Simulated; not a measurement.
**CH4BClS: atomisation energy from a Python script**

The task is an atomisation energy, for CH4BClS. SMILES: SBCCl.

Program: an electronic-structure code through its Python package. Level of theory: PBE0+D3(BJ)/cc-pVDZ. These are calculated values, not measurements.

### Step 1. The structure

Bond lengths: S1–B2 1.832 Å, B2–C3 1.578 Å, C3–Cl4 1.810 Å, S1–H5 1.440 Å, B2–H6 1.186 Å, C3–H7 1.058 Å, C3–H8 1.166 Å. Angles: S1–B2–C3 118.3°, S1–B2–H6 119.6°, C3–B2–H6 122.1°, B2–S1–H5 93.2°, B2–C3–Cl4 109.9°, B2–C3–H7 112.3°, B2–C3–H8 108.3°, Cl4–C3–H7 111.2°, Cl4–C3–H8 104.5°, H7–C3–H8 110.4°.

The script holds or builds the structure itself.

### Step 2. The script

File ch4bcls.py:

```python
# -*- coding: utf-8 -*-
"""Energy to split CH4BClS into its atoms."""

from collections import Counter

import dft as az
from ase import Atoms


def energy_of(molecule, charge=0, unpaired=0):
    calc = (
        molecule.calculation()
        .basis(gaussian="cc-pVDZ")
        .functional("pbe0", dispersion="d3bj")
    )
    if charge:
        calc = calc.charge(charge)
    if unpaired:
        calc = calc.spin("collinear", total=unpaired)
    report = calc.run(threads=1).report
    if report["published_state_doubts"]:
        print("  doubts:", report["published_state_doubts"])
    return report["free_energy_ev"]

atoms = Atoms(["S", "B", "C", "Cl", "H", "H", "H", "H"], positions=[
    (-0.49, 1.7827, -0.956),
    (-0.0317, 0.595, 0.361),
    (0.4571, -0.8433, -0.067),
    (0.9691, -1.7808, 1.3945),
    (-1.8658, 1.3591, -0.9714),
    (-0.1024, 0.9252, 1.4983),
    (-0.2763, -1.3685, -0.62),
    (1.4322, -0.7264, -0.6952),
])
system = az.Crystal.molecule_from_ase(atoms)

# Hund ground states
unpaired = {"S": 2, "B": 1, "C": 2, "Cl": 1, "H": 1}
counts = Counter(site.symbol for site in system.cartesian_sites)
atom_energy = {s: energy_of(az.Crystal.molecule().atom(s, (0, 0, 0)), 0, unpaired[s]) for s in counts}
whole = energy_of(system, 0, 0)
for s, e in atom_energy.items():
    print(f"{s:2s} x{counts[s]}  {e:14.5f} eV")
print(f"CH4BClS: {whole:.5f} eV")
split = sum(counts[s] * e for s, e in atom_energy.items()) - whole
print(f"atomisation energy (no zero-point term): {96.485332 * split:.1f} kJ/mol, {split / sum(counts.values()):.3f} eV an atom")
```

### Step 3. The calls as engine input

The package turns the script's settings into the engine's input (first run):

```yaml
crystal:
  periodic: [false, false, false]
  atoms:
    - { symbol: S, position_ang: [0.0, 0.0, 0.0] }
basis:
  gaussian:
    orbitals: cc-pVDZ
hamiltonian:
  xc: pbe0
  dispersion: d3bj
magnetization:
  spin_polarized: true
  initial_magnetization: 2.0
```

### Step 4. The run

Command:

```
> python ch4bcls.py
```

Standard output:

```text
S  x1    -10829.25247 eV
B  x1      -669.83334 eV
C  x1     -1028.56355 eV
Cl x1    -12516.97454 eV
H  x4       -13.61358 eV
CH4BClS: -25126.48431 eV
atomisation energy (no zero-point term): 2644.3 kJ/mol, 3.426 eV an atom
```

Run time: 4.3 s. Hardware: 1 thread of Arm Neoverse V1, shared host; peak memory 0.23 GiB.

### Step 5. What changed from run to run

The engine's inputs for some of the other runs:

Run 2, against run 1:

```diff
@@ -4 +4 @@
-    - { symbol: S, position_ang: [0.0, 0.0, 0.0] }
+    - { symbol: B, position_ang: [0.0, 0.0, 0.0] }
@@ -13 +13 @@
-  initial_magnetization: 2.0
+  initial_magnetization: 1.0
```

Run 3, against run 1:

```diff
@@ -4 +4 @@
-    - { symbol: S, position_ang: [0.0, 0.0, 0.0] }
+    - { symbol: C, position_ang: [0.0, 0.0, 0.0] }
```

Run 5, against run 1:

```diff
@@ -4 +4 @@
-    - { symbol: S, position_ang: [0.0, 0.0, 0.0] }
+    - { symbol: H, position_ang: [0.0, 0.0, 0.0] }
@@ -13 +13 @@
-  initial_magnetization: 2.0
+  initial_magnetization: 1.0
```

### Step 6. The runs side by side

From the records of these 6 runs:

```
run   system  unpaired or total moment  energy (eV)  <S²>  SCF cycles  CPU time (s)
  1        S                         2  -10829.2525  2.00          13          0.21
  2        B                         1    -669.8333  0.75          12          0.12
  3        C                         2   -1028.5635  2.00          10          0.11
  4       Cl                         1  -12516.9745  0.75          12          0.26
  5        H                         1     -13.6136  0.75           6          0.04
  6  CH4BClS                   not set  -25126.4843  0.00          17           2.9
```

Totals carry meaning only in balanced differences at one level of theory.

### Step 7. Summary of results

| quantity | value |
| --- | --- |
| atomisation energy, no zero point | 2644.3 kJ/mol |
| runs compared | 6 |

Zero-point motion and spin-orbit terms of the atoms are left out, and both would lower it. 2644.3 kJ/mol from the electronic energies, without the zero-point term. What to keep in mind:
- The geometry is a force-field or estimated start, not a minimum of this method, and the basis set is short of its limit. All parts are taken at fixed geometry, without zero-point energy.
- For Al to Cl the sets with a tight d function, cc-pV(X+d)Z, are usual.
